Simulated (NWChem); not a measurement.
System meant: C3H8O2; SMILES OCCOC

The following NWChem deck was run.

```
start job
memory heap 200 mb stack 900 mb global 1100 mb
geometry units angstroms noautoz
  C      0.211757     2.350629    -0.022390
  O     -0.474865     1.140499     0.021154
  C      0.353040     0.021291    -0.035293
  C     -0.509091    -1.227655    -0.007571
  O      0.257415    -2.397227    -0.078555
  H      0.799356     2.462658    -0.955631
  H      0.909997     2.464176     0.831515
  H     -0.527344     3.162994     0.023115
  H      0.974112     0.016645    -0.955177
  H      1.060616     0.005681     0.824750
  H     -1.175307    -1.219179    -0.883945
  H     -1.160402    -1.193008     0.887669
  H      0.748998    -2.485182     0.744245
end
basis spherical
  * library def2-svp
end
dft
  odft
  mult 2
  xc xpbe96 cpbe96
  iterations 150
  mulliken
end
task dft energy
```

End of the output:

```
 Summary of "ao basis" -> "" (spherical)
 ------------------------------------------------------------------------------
       Tag                 Description            Shells   Functions and Types
 ---------------- ------------------------------  ------  ---------------------
 *                          def2-svp                  on all atoms

  pbe96 is a nonlocal functional; adding pw91lda local functional.

                                 NWChem DFT Module
                                 -----------------

 Summary of "ao basis" -> "ao basis" (spherical)
 ------------------------------------------------------------------------------
       Tag                 Description            Shells   Functions and Types
 ---------------- ------------------------------  ------  ---------------------
 C                          def2-svp                 6       14   3s2p1d
 O                          def2-svp                 6       14   3s2p1d
 H                          def2-svp                 3        5   2s1p

 Summary of "ao basis" -> "ao basis" (spherical)
 ------------------------------------------------------------------------------
       Tag                 Description            Shells   Functions and Types
 ---------------- ------------------------------  ------  ---------------------
 C                          def2-svp                 6       14   3s2p1d
 O                          def2-svp                 6       14   3s2p1d
 H                          def2-svp                 3        5   2s1p

  number of electrons :                   42
  multiplicity        :                    2
 ------------------------------------------------------------------------
  no. of electrons and multiplicity not compatible                  42
 ------------------------------------------------------------------------
 ------------------------------------------------------------------------
  current input line :
    28: task dft energy
 ------------------------------------------------------------------------
 ------------------------------------------------------------------------
 There is an error in the input file
 ------------------------------------------------------------------------
 For more information see the NWChem manual at https://nwchemgit.github.io

0: no. of electrons and multiplicity not compatible:Received an Error in Communication
```

### Question
Can this run be used? If not, why, and what is the fix?

### Answer
The program refused the input. Cause: the multiplicity doesn't fit the number of electrons (an even count wants an odd multiplicity, and the reverse). This input runs:
```
start job
memory heap 200 mb stack 900 mb global 1100 mb
geometry units angstroms noautoz
  C      0.211757     2.350629    -0.022390
  O     -0.474865     1.140499     0.021154
  C      0.353040     0.021291    -0.035293
  C     -0.509091    -1.227655    -0.007571
  O      0.257415    -2.397227    -0.078555
  H      0.799356     2.462658    -0.955631
  H      0.909997     2.464176     0.831515
  H     -0.527344     3.162994     0.023115
  H      0.974112     0.016645    -0.955177
  H      1.060616     0.005681     0.824750
  H     -1.175307    -1.219179    -0.883945
  H     -1.160402    -1.193008     0.887669
  H      0.748998    -2.485182     0.744245
end
basis spherical
  C library def2-svp
  O library def2-svp
  H library def2-svp
end
dft
  xc xpbe96 cpbe96
  iterations 150
  mulliken
end
task dft energy
```
It converges to -269.02020 Ha (PBE/def2-SVP).
